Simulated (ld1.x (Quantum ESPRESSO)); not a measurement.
# Caesium: generating and testing a TM potential

Aim: build the potential from the settings below, then test how well it stands in for the atom: other configurations, scattering, ghost states and the plane-wave cutoff that it needs.

Program: ld1.x (Quantum ESPRESSO) 7.5. Reference atom: PBE, scalar-relativistic, spherical and spin-unpolarised. All values are calculated.

## (1) Starting point

Typed settings, in words:

| Quantity | Value |
| --- | --- |
| element | caesium (Cs, Z = 55) |
| type | norm-conserving Troullier–Martins (Kleinman–Bylander form) |
| frozen core | [Xe] |
| valence charge | 1 |
| reference configuration | 5d0 6s1 6p0 |
| partial waves | 6s (bound): rc 4.05 bohr; 6p (bound, empty): rc 3.60 bohr; 5d (bound, empty): rc 4.20 bohr |
| local potential | all-electron potential smoothed inside 2.75 bohr (lloc = -1) |
| core correction | not asked for |

## (2) The generation run

Cs.in reads:

```
 &input
   title='Cs', zed=55., rel=1, dft='PBE', iswitch=3,
   config='[Xe] 5d0 6s1 6p0',
   nld=3, rlderiv=4.55, eminld=-2.0, emaxld=5.0, deld=0.02
 /
 &inputp
   pseudotype=2, tm=.true., lloc=-1, rcloc=2.75,
   nlcc=.false.,
   file_pseudopw='Cs.UPF', file_wfcaegen='ae.wfc', file_wfcncgen='nc.wfc', file_beta='beta', file_chi='chi'
 /
3
6S  1  0   1.00   0.00  4.05  4.05  0.0
6P  2  1   0.00   0.00  3.60  3.60  0.0
5D  3  2   0.00   0.00  4.20  4.20  0.0
 &test
   configts(1)='5d0 6s1 6p0'
 /
```

On the command line:

```bash
ld1.x < Cs.in > Cs.out
```

Output in Cs.out (without the banner and most projector matrices):

```text
     Program LD1 v.7.5
     --------------------------- All-electron run ----------------------------

     Cs
     scalar relativistic calculation

     atomic number is 55.00
     dft =PBE   lsd =0 sic =0 latt =0  beta=0.20 tr2=1.0E-14
     Exchange-correlation= PBE
                           (   1   4   3   4   0   0   0)
     mesh =1251 r(mesh) = 101.25750 a.u. xmin = -7.00 dx = 0.01250
     1 Ry =  13.60569312 eV, c = 137.03599908

     n l     nl                  e(Ry)          e(Ha)          e(eV)
     1 0     1S 1( 2.00)     -2631.2632     -1315.6316    -35800.1590
     2 0     2S 1( 2.00)      -412.7392      -206.3696     -5615.6028
     2 1     2P 1( 6.00)      -370.2338      -185.1169     -5037.2869
     3 0     3S 1( 2.00)       -85.8062       -42.9031     -1167.4532
     3 1     3P 1( 6.00)       -72.1296       -36.0648      -981.3729
     4 0     4S 1( 2.00)       -16.1912        -8.0956      -220.2926
     4 1     4P 1( 6.00)       -11.8194        -5.9097      -160.8113
     3 2     3D 1(10.00)       -52.0614       -26.0307      -708.3317
     5 0     5S 1( 2.00)        -1.9647        -0.9824       -26.7316
     5 1     5P 1( 6.00)        -0.9935        -0.4968       -13.5178
     4 2     4D 1(10.00)        -5.4572        -2.7286       -74.2490
     5 2     5D 1( 0.00)        -0.0282        -0.0141        -0.3837
     6 0     6S 1( 1.00)        -0.1533        -0.0767        -2.0862
     6 1     6P 1( 0.00)        -0.0543        -0.0271        -0.7384

     final scf error:  6.5E-15 reached in  27 iterations

     Etot =  -15573.867606 Ry,   -7786.933803 Ha, -211893.263387 eV

     Ekin =   16409.340735 Ry,    8204.670368 Ha,  223260.454391 eV
     Encl =  -37688.139950 Ry,  -18844.069975 Ha, -512773.266540 eV
     Eh   =    6088.920038 Ry,    3044.460019 Ha,   82843.977482 eV
     Exc  =    -383.988428 Ry,    -191.994214 Ha,   -5224.428720 eV

     normalization and overlap integrals

     s(1S/1S) =  1.000000  <r> =   0.0261  <r2> =    0.0009  r(max) =   0.0169
     s(2S/2S) =  1.000000  <r> =   0.1121  <r2> =    0.0148  r(max) =   0.0947
     s(2P/2P) =  1.000000  <r> =   0.0982  <r2> =    0.0118  r(max) =   0.0765
     s(3S/3S) =  1.000000  <r> =   0.2990  <r2> =    0.1022  r(max) =   0.2739
     s(3P/3P) =  1.000000  <r> =   0.2970  <r2> =    0.1023  r(max) =   0.2672
     s(4S/4S) =  1.000000  <r> =   0.6947  <r2> =    0.5447  r(max) =   0.6409
     s(4P/4P) =  1.000000  <r> =   0.7394  <r2> =    0.6221  r(max) =   0.6738
     s(3D/3D) =  1.000000  <r> =   0.2736  <r2> =    0.0884  r(max) =   0.2215
     s(5S/5S) =  1.000000  <r> =   1.7413  <r2> =    3.4190  r(max) =   1.5375
     s(5P/5P) =  1.000000  <r> =   2.0872  <r2> =    4.9775  r(max) =   1.7863
     s(4D/4D) =  1.000000  <r> =   0.8366  <r2> =    0.8151  r(max) =   0.7172
     s(5D/5D) =  1.000000  <r> =   6.2222  <r2> =   50.4685  r(max) =   3.5084
     s(6S/6S) =  1.000000  <r> =   5.6889  <r2> =   36.9488  r(max) =   4.7954
     s(6P/6P) =  1.000000  <r> =   8.0986  <r2> =   75.1784  r(max) =   6.7205

     ------------------------ End of All-electron run ------------------------

     --------------------- Generating NC pseudopotential ---------------------

      Generating local potential from pseudized AE potential:
      Matching radius rcloc =   2.7500

      Local pseudo, rcloc= 2.767 Estimated cut-off energy=     3.29 Ry

      Wfc   6S  rcut= 4.026  Using Troullier-Martins method

      Wfc   6P  rcut= 3.642  Using Troullier-Martins method

      Wfc   5D  rcut= 4.232  Using Troullier-Martins method

     ------------------- End of pseudopotential generation -------------------

     [... the all-electron block is printed once more ...]


     Computing logarithmic derivative in   4.53324
     Computing logarithmic derivative in   4.53324
     Computing the partial wave expansion
     R is outside the sphere for l=    0 j= 0.00
     R is outside the sphere for l=    1 j= 0.00
     R is outside the sphere for l=    2 j= 0.00

     ---------------------- Testing the pseudopotential ----------------------

     Cs
     scalar relativistic calculation

     atomic number is 55.00   valence charge is  1.00
     dft =PBE   lsd =0 sic =0 latt =0  beta=0.20 tr2=1.0E-14
     mesh =1251 r(mesh) = 101.25750 xmin = -7.00 dx = 0.01250

     n l     nl             e AE (Ry)        e PS (Ry)    De AE-PS (Ry)
     3 2     5D   1( 0.00)       -0.02820       -0.02820       -0.00000
     1 0     6S   1( 1.00)       -0.15333       -0.15333        0.00000
     2 1     6P   1( 0.00)       -0.05427       -0.05427       -0.00000

     eps = 6.9E-15  iter =  7

     Etot =  -15573.867606 Ry,   -7786.933803 Ha, -211893.263387 eV
     Etotps =    -0.266837 Ry,      -0.133418 Ha,      -3.630500 eV

     Ekin =       0.082827 Ry,       0.041414 Ha,       1.126923 eV
     Encl =      -0.473568 Ry,      -0.236784 Ha,      -6.443228 eV
     Ehrt =       0.158437 Ry,       0.079218 Ha,       2.155643 eV
     Ecxc =      -0.154273 Ry,      -0.077137 Ha,      -2.098995 eV
     Epseu=       0.119741 Ry,       0.059870 Ha,       1.629156 eV

     ---------------------- End of pseudopotential test ----------------------
```

It took 1.3 s on 1 thread of Neoverse-V1, shared host. (Generation and the later configuration tests together.)

Partial waves on a coarse radial grid (AE all-electron, PS pseudo):

| r (bohr) | 5d AE | 5d PS |
| --- | --- | --- |
| 0.210 | 0.0759 | 0.0009 |
| 0.420 | -0.0704 | 0.0068 |
| 0.630 | -0.1340 | 0.0216 |
| 0.840 | -0.0891 | 0.0476 |
| 1.050 | -0.0027 | 0.0844 |
| 1.260 | 0.0864 | 0.1296 |
| 1.470 | 0.1638 | 0.1789 |
| 1.680 | 0.2260 | 0.2277 |
| 1.890 | 0.2735 | 0.2716 |
| 2.100 | 0.3084 | 0.3077 |
| 2.310 | 0.3331 | 0.3349 |
| 2.520 | 0.3500 | 0.3536 |
| 2.730 | 0.3611 | 0.3651 |
| 2.940 | 0.3679 | 0.3713 |
| 3.150 | 0.3718 | 0.3740 |
| 3.360 | 0.3735 | 0.3746 |
| 3.570 | 0.3737 | 0.3741 |
| 3.780 | 0.3728 | 0.3729 |
| 3.990 | 0.3712 | 0.3712 |
| 4.200 | 0.3690 | 0.3690 |
| 4.410 | 0.3665 | 0.3665 |
| 4.620 | 0.3638 | 0.3638 |
| 4.830 | 0.3609 | 0.3609 |
| 5.040 | 0.3578 | 0.3578 |
| 5.250 | 0.3544 | 0.3544 |
| 5.460 | 0.3507 | 0.3507 |

## (3) Testing the new file in other configurations

Cs.test.in reads:

```
 &input
   title='Cs', zed=55., rel=1, dft='PBE', iswitch=2,
   config='[Xe] 5d0 6s1 6p0'
 /
 &test
   file_pseudo='Cs.UPF', nconf=5,
   configts(1)='5d0 6s1 6p0',
   configts(2)='5d0 6s0.5 6p0',
   configts(3)='5d0 6s0 6p1',
   configts(4)='5d1 6s0 6p0',
   configts(5)='5d0.5 6s0.5 6p0'
 /
```

On the command line:

```bash
ld1.x < Cs.test.in > Cs.test.out
```

Cs.test.out, the pseudopotential blocks:

```text
     ---------------------- Testing the pseudopotential ----------------------

     Cs
     scalar relativistic calculation

     atomic number is 55.00   valence charge is  1.00
     dft =PBE   lsd =0 sic =0 latt =0  beta=0.20 tr2=1.0E-14
     mesh =1251 r(mesh) = 101.25750 xmin = -7.00 dx = 0.01250

     n l     nl             e AE (Ry)        e PS (Ry)    De AE-PS (Ry)
     3 2     5D   1( 0.00)       -0.02820       -0.02820       -0.00000
     1 0     6S   1( 1.00)       -0.15333       -0.15333        0.00000
     2 1     6P   1( 0.00)       -0.05427       -0.05427       -0.00000

     eps = 4.3E-16  iter =  4

     Etot =  -15573.867606 Ry,   -7786.933803 Ha, -211893.263388 eV
     Etotps =    -0.266837 Ry,      -0.133418 Ha,      -3.630500 eV

     Ekin =       0.082827 Ry,       0.041414 Ha,       1.126923 eV
     Encl =      -0.473568 Ry,      -0.236784 Ha,      -6.443228 eV
     Ehrt =       0.158437 Ry,       0.079218 Ha,       2.155643 eV
     Ecxc =      -0.154273 Ry,      -0.077137 Ha,      -2.098995 eV
     Epseu=       0.119741 Ry,       0.059870 Ha,       1.629156 eV

     ---------------------- End of pseudopotential test ----------------------

     ---------------------- Testing the pseudopotential ----------------------

     Cs
     scalar relativistic calculation

     atomic number is 55.00   valence charge is  1.00
     dft =PBE   lsd =0 sic =0 latt =0  beta=0.20 tr2=1.0E-14
     mesh =1251 r(mesh) = 101.25750 xmin = -7.00 dx = 0.01250

     n l     nl             e AE (Ry)        e PS (Ry)    De AE-PS (Ry)
     3 2     5D   1( 0.00)       -0.16437       -0.15363       -0.01074  !
     1 0     6S   1( 0.50)       -0.28179       -0.27406       -0.00773  !
     2 1     6P   1( 0.00)       -0.15685       -0.15458       -0.00227

     eps = 9.0E-15  iter = 28

     Etot =  -15573.759516 Ry,   -7786.879758 Ha, -211891.792741 eV
     Etotps =    -0.159899 Ry,      -0.079950 Ha,      -2.175540 eV
     dEtot_ae =       0.108090 Ry
     dEtot_ps =       0.106938 Ry,   Delta E=       0.001153 Ry

     Ekin =       0.048833 Ry,       0.024416 Ha,       0.664406 eV
     Encl =      -0.258132 Ry,      -0.129066 Ha,      -3.512058 eV
     Ehrt =       0.042436 Ry,       0.021218 Ha,       0.577376 eV
     Ecxc =      -0.067561 Ry,      -0.033781 Ha,      -0.919220 eV
     Epseu=       0.074524 Ry,       0.037262 Ha,       1.013956 eV

     ---------------------- End of pseudopotential test ----------------------

     ---------------------- Testing the pseudopotential ----------------------

     Cs
     scalar relativistic calculation

     atomic number is 55.00   valence charge is  1.00
     dft =PBE   lsd =0 sic =0 latt =0  beta=0.20 tr2=1.0E-14
     mesh =1251 r(mesh) = 101.25750 xmin = -7.00 dx = 0.01250

     n l     nl             e AE (Ry)        e PS (Ry)    De AE-PS (Ry)
     3 2     5D   1( 0.00)       -0.08136       -0.05701       -0.02435  !
     1 0     6S   1( 0.00)       -0.19841       -0.18018       -0.01823  !
     2 1     6P   1( 1.00)       -0.09521       -0.09443       -0.00078

     eps = 6.3E-15  iter = 25

     Etot =  -15573.766826 Ry,   -7786.883413 Ha, -211891.892202 eV
     Etotps =    -0.173728 Ry,      -0.086864 Ha,      -2.363687 eV
     dEtot_ae =       0.100780 Ry
     dEtot_ps =       0.093109 Ry,   Delta E=       0.007671 Ry

     Ekin =       0.118053 Ry,       0.059026 Ha,       1.606192 eV
     Encl =      -0.305107 Ry,      -0.152554 Ha,      -4.151196 eV
     Ehrt =       0.113200 Ry,       0.056600 Ha,       1.540164 eV
     Ecxc =      -0.114708 Ry,      -0.057354 Ha,      -1.560688 eV
     Epseu=       0.014835 Ry,       0.007418 Ha,       0.201842 eV

     ---------------------- End of pseudopotential test ----------------------

     ---------------------- Testing the pseudopotential ----------------------

     Cs
     scalar relativistic calculation

     atomic number is 55.00   valence charge is  1.00
     dft =PBE   lsd =0 sic =0 latt =0  beta=0.20 tr2=1.0E-14
     mesh =1251 r(mesh) = 101.25750 xmin = -7.00 dx = 0.01250

     n l     nl             e AE (Ry)        e PS (Ry)    De AE-PS (Ry)
     3 2     5D   1( 1.00)       -0.04236       -0.03800       -0.00436
     1 0     6S   1( 0.00)       -0.16297       -0.14001       -0.02296  !
     2 1     6P   1( 0.00)       -0.06929       -0.05431       -0.01498  !

     eps = 3.7E-15  iter = 22

     Etot =  -15573.744747 Ry,   -7786.872374 Ha, -211891.591804 eV
     Etotps =    -0.154176 Ry,      -0.077088 Ha,      -2.097668 eV
     dEtot_ae =       0.122859 Ry
     dEtot_ps =       0.112661 Ry,   Delta E=       0.010198 Ry

     Ekin =       0.578025 Ry,       0.289012 Ha,       7.864428 eV
     Encl =      -0.766153 Ry,      -0.383077 Ha,     -10.424048 eV
     Ehrt =       0.160498 Ry,       0.080249 Ha,       2.183680 eV
     Ecxc =      -0.153773 Ry,      -0.076887 Ha,      -2.092190 eV
     Epseu=       0.027228 Ry,       0.013614 Ha,       0.370462 eV

     ---------------------- End of pseudopotential test ----------------------

     ---------------------- Testing the pseudopotential ----------------------

     Cs
     scalar relativistic calculation

     atomic number is 55.00   valence charge is  1.00
     dft =PBE   lsd =0 sic =0 latt =0  beta=0.20 tr2=1.0E-14
     mesh =1251 r(mesh) = 101.25750 xmin = -7.00 dx = 0.01250

     n l     nl             e AE (Ry)        e PS (Ry)    De AE-PS (Ry)
     3 2     5D   1( 0.50)       -0.03437       -0.03715        0.00278
     1 0     6S   1( 0.50)       -0.15736       -0.15011       -0.00725  !
     2 1     6P   1( 0.00)       -0.06101       -0.05538       -0.00563  !

     eps = 3.1E-15  iter = 33

     Etot =  -15573.805662 Ry,   -7786.902831 Ha, -211892.420588 eV
     Etotps =    -0.208085 Ry,      -0.104043 Ha,      -2.831142 eV
     dEtot_ae =       0.061945 Ry
     dEtot_ps =       0.058752 Ry,   Delta E=       0.003193 Ry

     Ekin =       0.316727 Ry,       0.158363 Ha,       4.309290 eV
     Encl =      -0.608960 Ry,      -0.304480 Ha,      -8.285325 eV
     Ehrt =       0.158385 Ry,       0.079192 Ha,       2.154934 eV
     Ecxc =      -0.149994 Ry,      -0.074997 Ha,      -2.040776 eV
     Epseu=       0.075758 Ry,       0.037879 Ha,       1.030734 eV

     ---------------------- End of pseudopotential test ----------------------
```

Excitation and ionisation energies from 5d0 6s1 6p0, with the error of the potential.

```tsv
valence configuration	charge	ΔE all-electron (eV)	error AE − PS (meV)
5d0 6s0.5 6p0	+0.5	1.471	+16
5d0 6s0 6p1	0	1.371	+104
5d1 6s0 6p0	0	1.672	+139
5d0.5 6s0.5 6p0	0	0.843	+43
```

## (4) Scattering by logarithmic derivatives

Taken from the files of the generation run. The phase is arctan(r·u′/u) with u = r·R, unwrapped, with energies in Ry. A pole is an energy at which the radial function vanishes at the test radius. The pseudo phase is shifted by a multiple of π to meet the all-electron one at the reference energy. Levels narrower than the energy grid can be missing from the poles. The last column is the largest difference on the grid between −1 and +1 Ry.

| channel | radius (bohr) | reference (Ry) | poles AE | poles PS | window around the reference with phases within 0.05 rad (Ry) | largest difference near zero (rad) |
| --- | --- | --- | --- | --- | --- | --- |
| s | 4.53 | -0.15 | -1.96, 0.71, 3.84 | 0.60, 2.09 | -1.9 to 0.7 | 0.078 |
| p | 4.53 | -0.05 | -0.96, 1.30, 4.59 | -0.28, 1.79 | -0.2 to 0.1 | 3.077 |
| d | 4.53 | -0.03 | 0.31, 2.45 | 0.31, 2.49 | below 1.1 | 0.008 |

Phases (rad) along the scan:

| E (Ry) | p AE | p PS | s AE | s PS |
| --- | --- | --- | --- | --- |
| -2.00 | 1.402 | 1.406 | 1.346 | -1.721 |
| -1.52 | 1.367 | 1.379 | -1.769 | -1.773 |
| -1.04 | 0.874 | 1.334 | -1.830 | -1.833 |
| -0.56 | -1.841 | 1.236 | -1.992 | -1.996 |
| -0.08 | -2.109 | -2.108 | -3.432 | -3.434 |
| 0.40 | -3.952 | -3.691 | -4.589 | -4.612 |
| 0.88 | -4.587 | -4.488 | -4.757 | -4.835 |
| 1.36 | -4.726 | -4.645 | -4.881 | -6.841 |
| 1.84 | -4.821 | -4.719 | -5.214 | -7.788 |
| 2.32 | -4.990 | -4.775 | -7.301 | -7.898 |
| 2.80 | -6.428 | -4.843 | -7.698 | -8.002 |
| 3.28 | -7.622 | -4.996 | -7.795 | -8.352 |
| 3.76 | -7.764 | -6.478 | -7.847 | -10.575 |
| 4.24 | -7.823 | -7.654 | -7.888 | -10.865 |
| 4.72 | -7.864 | -7.793 | -7.935 | -10.943 |

## (5) Plane-wave convergence, by spherical Bessel functions

A separate test, outside the generator: the pseudo-atom's Hamiltonian at the reference potential is diagonalised in spherical Bessel functions j_l(qr) that vanish at 20 bohr, with q² up to the cutoff.

All-electron valence levels (Ry): 6s -0.1533, 6p -0.0543, 5d -0.0282. The lowest levels of each channel (Ry) by cutoff; the last column sums, over occupied levels, occupation times the distance from the level at 400 Ry. A positive value at high cutoff is not a bound level.

| cutoff (Ry) | s #1 | s #2 | p #1 | p #2 | d #1 | f #1 | Σ f·Δε (mRy) |
| --- | --- | --- | --- | --- | --- | --- | --- |
| 6 | -1.8202 | -0.1532 | -0.0667 | 0.0457 | -0.0252 | 0.0751 | 0.1 |
| 8 | -1.9737 | -0.1533 | -0.0824 | 0.0154 | -0.0276 | 0.0751 | 0.0 |
| 10 | -2.0042 | -0.1533 | -0.1393 | -0.0339 | -0.0277 | 0.0751 | 0.0 |
| 400 | -2.0229 | -0.1533 | -0.2884 | -0.0536 | -0.0277 | 0.0751 | 0.0 |

The sum stays within 10 mRy from 6 Ry or less and within 1 mRy from 6 Ry or less. The sum leaves out empty levels, which can need more. Ghost test: ghost states, bound below the all-electron valence or empty levels of the same l: s at -27.5 eV, p at -3.9 eV.

## (6) Results

| quantity | value |
| --- | --- |
| cutoffs for 10 and 1 mRy, occupied levels | 6 Ry or less and 6 Ry or less |
| bound ghosts | s at -27.52 eV, p at -3.92 eV |
| largest test error (AE − PS) | +139 meV, for 5d1 6s0 6p0 |
| largest phase difference near zero energy, channels read | 3.077 rad |

What this shows: A bound ghost (s, p) makes it unfit for use: electrons can fall into a state that the atom doesn't have. Close by lies the frozen 5s level (-26.7 eV). The worst unpolarised test, 5d1 6s0 6p0, is off by 139 meV on 1.7 eV; by total energies transferability rates as poor. It counts as soft on the atom at that tolerance, with 6 Ry or less needed at the looser tolerance. That counts occupied waves only; other projectors can need more. Near zero energy the largest phase difference among the channels read is 3.08 rad, in the p channel. A step near π is an extra or missing state, not a misfit of shape. The pseudo curves have a pole with no partner nearby in the atom's: p at -0.28 Ry. These are tests on the free atom; a crystal test is still owed.
